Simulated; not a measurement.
# CaCo2: a trial structure relaxed, part 3 of 4

Where does CaCo2 go from the start given, fluorite type (Fm-3m, No. 225)?

DFT PBE, scalar-relativistic, plane waves, PAW.

### 5 Reference for the rattle test

input.yaml reads:

```yaml
crystal:
  lattice:
    - [-3.1018034262, 0.0, -3.1018034262]
    - [-3.1018034262, -3.1018034262, 0.0]
    - [-6.2036068525, 3.1018034262, 3.1018034262]
  atoms:
    - { symbol: Ca, position: [1.0, 1.0, 0.0] }
    - { symbol: Ca, position: [0.5, 0.5, 0.5] }
    - { symbol: Co, position: [0.625, 0.625, 0.125], spin: 1.62 }
    - { symbol: Co, position: [0.125, 0.125, 0.625], spin: 1.62 }
    - { symbol: Co, position: [0.875, 0.875, 0.375], spin: 1.62 }
    - { symbol: Co, position: [0.375, 0.375, 0.875], spin: 1.62 }
basis:
  ecutwfc: 420
kpoints:
  mp_grid: { grid: [6, 6, 6] }
hamiltonian:
  xc: pbe
scf:
  occupations: { method: gaussian, width: 0.1 }
output:
  forces: true
  stress: true
  eigenvalues: true
  populations: true
magnetization:
  spin_polarized: true
```

The run is started by

```sh
> dft run input.yaml --threads 1 --pin off --max-ram 2560MiB --backend cpu --events-out ev --progress --plain --runs-dir out
```

What it wrote:

```text
[... 58 lines left out ...]
SCF converged after 17 iterations
Magnetization: 5.4514 μB (46.7257 up, 41.2743 down)
Absolute magnetization: 6.5436 μB (∫|ρ↑−ρ↓|, with the PAW one-centre terms)
Spin contamination: 0.2462 ħ² per cell (⟨S²⟩ above its minimum at these occupations)
Per-site moments (μB) at R_I (Å): [(-0.09073204838957083, 1.1080742329128517), (-0.09073204838957097, 1.1080742329128517), (1.4935290350796173, 1.1080742329128517), (1.4935290350796178, 1.1080742329128517), (1.4935290350796178, 1.1080742329128517), (1.4935290350796173, 1.1080742329128517)]
Free energy (F): -24129.700691 eV
Harris-Foulkes:  -24129.700691 eV  (|F-HF|=3.56e-8)
Internal energy: -24129.606972 eV  (E = F + TS)
E sigma→0 (E₀):  -24129.653831 eV
Entropy (-TS):   -0.093719 eV (-15.620 meV/atom)
Fermi energy:    9.301559 eV
--- Per-component energies (eV) ---
  E_band       = -1780.609455
  E_kinetic    = 2373.510724
  E_local      = -16824.347407  (includes V_loc(G=0)·N_el)
  E_nonlocal   = 1986.814395
  E_hartree    = 6984.999499
  E_xc         = -899.515457
  E_vxc        = -1148.083179  (∫ρ·V_xc dr)
  E_paw        = -7807.816648  (= ΣΔE_a)
  E_vpaw       = -2138.472004  (= ΣTr[D̂ρ^β])
  E_aug_tail   = 0.000286  (compensation charges beyond the density's cutoff)
  E_ewald      = -9943.252363
  E_smearing   = -0.093719  (= −TS)
  E_closure    = 0.000000  (closes the sum)
  Σ components = -24129.700691   (vs F -24129.700691, Δ=0.00e0)
--- Forces (eV/Å), atoms counted from 1 ---
  atom   1  Ca    -0.00000000    -0.00000000     0.00000000
  atom   2  Ca    -0.00000000     0.00000000    -0.00000000
  atom   3  Co    -0.00205617     0.00205617     0.00205617
  atom   4  Co    -0.00205617     0.00205617     0.00205617
  atom   5  Co     0.00205617    -0.00205617    -0.00205617
  atom   6  Co     0.00205617    -0.00205617    -0.00205617
  max |Σ_I F_I| component: 7.20e-17 eV/Å
--- Stress (GPa, compression-positive) ---
        0.118521       0.051710       0.051710
        0.051710       0.118521      -0.051710
        0.051710      -0.051710       0.118521
  P = ⅓ Tr σ = 0.1185 GPa (1.185 kbar)
--- Band table (eV; the first three rows and the last of 64) ---
  k-point 0 ↑: bands = ["-85.8378", "-85.8366", "-85.8366", "-85.8357", "-49.1620", "-49.1620", "-49.1565", "-49.1565", "-49.1564", "-49.1564", "-49.1519", "-49.1508", "-49.1508", "-49.1467", "-49.1464", "-49.1407", "-30.1143", "-30.1092", "-11.3197", "-11.2652", "-11.2652", "-11.2592", "-11.2592", "-11.2584", "4.1123", "6.6903", "6.8684", "6.8684", "6.9664", "7.3593", "7.3593", "7.3770", "7.4093", "7.4093", "7.5617", "7.5617", "7.6333", "7.6333", "7.6673", "7.8305", "7.8305", "7.9885", "7.9885", "8.0077", "8.2338", "8.4774", "8.4774", "11.3037", "11.3037", "11.3055", "12.2870", "12.2870", "14.5185", "14.6759", "14.6759", "14.8332", "14.8332"]
  k-point 1 ↑: bands = ["-85.8378", "-85.8369", "-85.8364", "-85.8356", "-49.1618", "-49.1618", "-49.1579", "-49.1579", "-49.1550", "-49.1550", "-49.1517", "-49.1510", "-49.1510", "-49.1480", "-49.1451", "-49.1409", "-30.1139", "-30.1095", "-11.3157", "-11.2648", "-11.2648", "-11.2626", "-11.2596", "-11.2596", "4.2071", "6.1555", "6.8880", "6.8880", "7.2462", "7.3146", "7.3146", "7.3604", "7.3703", "7.3703", "7.5398", "7.5398", "7.7221", "7.7221", "7.7994", "7.8706", "7.8706", "7.9778", "7.9778", "8.0199", "8.3934", "8.4328", "8.4328", "11.0504", "11.3874", "11.3874", "12.2571", "12.2571", "14.5509", "14.5509", "14.5834", "14.5834", "14.7362"]
  k-point 2 ↑: bands = ["-85.8376", "-85.8372", "-85.8361", "-85.8357", "-49.1613", "-49.1613", "-49.1592", "-49.1592", "-49.1536", "-49.1536", "-49.1516", "-49.1516", "-49.1512", "-49.1493", "-49.1437", "-49.1415", "-30.1130", "-30.1104", "-11.3047", "-11.2740", "-11.2637", "-11.2637", "-11.2607", "-11.2607", "4.4852", "5.5019", "6.9464", "6.9464", "7.1696", "7.1696", "7.3006", "7.3266", "7.4009", "7.4009", "7.4951", "7.4951", "7.8255", "7.8255", "7.9463", "7.9463", "7.9768", "7.9930", "7.9930", "8.0409", "8.3150", "8.3150", "8.9383", "10.4336", "11.6098", "11.6098", "12.1346", "12.1346", "14.2599", "14.2599", "14.3811", "14.3811", "15.3592"]
  k-point 31 ↓: bands = ["-84.1437", "-84.1437", "-84.1437", "-84.1437", "-47.5044", "-47.5044", "-47.5023", "-47.5023", "-47.4983", "-47.4983", "-47.4944", "-47.4944", "-47.4904", "-47.4904", "-47.4885", "-47.4885", "-30.1850", "-30.1850", "-11.3934", "-11.3934", "-11.3825", "-11.3825", "-11.3594", "-11.3594", "7.1747", "7.1747", "7.5560", "7.5560", "8.0395", "8.0395", "8.4759", "8.4759", "8.6057", "8.6057", "8.9217", "8.9217", "9.0731", "9.0731", "9.1575", "9.1575", "9.1775", "9.1775", "9.3882", "9.3882", "9.4803", "9.4803", "9.9474", "9.9474", "10.8536", "10.8536", "12.1427", "12.1427", "13.4592", "13.4592", "14.1735", "14.1735", "14.9736"]
--- Löwdin populations: 6 sites ---
  site symbol       q [e]    m [muB]
     0     Ca      8.7994    -0.0160
     1     Ca      8.7994    -0.0160
     2     Co     17.1471     1.4840
     3     Co     17.1471     1.4840
     4     Co     17.1471     1.4840
     5     Co     17.1471     1.4840
  spilling = 0.020598 (of n_electrons = 88.000000)
```

It took 77 s on 1 thread of Intel Xeon 6975P-C (Granite Rapids), shared host; peak memory 1.3 GiB.

By site:

| atom | moment in the atom's sphere (μB) | Löwdin electrons |
| --- | --- | --- |
| Ca1 | -0.09 | 8.80 |
| Ca2 | -0.09 | 8.80 |
| Co3 | 1.49 | 17.15 |
| Co4 | 1.49 | 17.15 |
| Co5 | 1.49 | 17.15 |
| Co6 | 1.49 | 17.15 |

The Löwdin counts miss 1.81 of the 88 electrons, which the atomic orbitals do not span, so they are no charges.

The cell is 2 times the relaxed one, so that distortions of longer period can show.

(Part 3 of 4 ends here.)
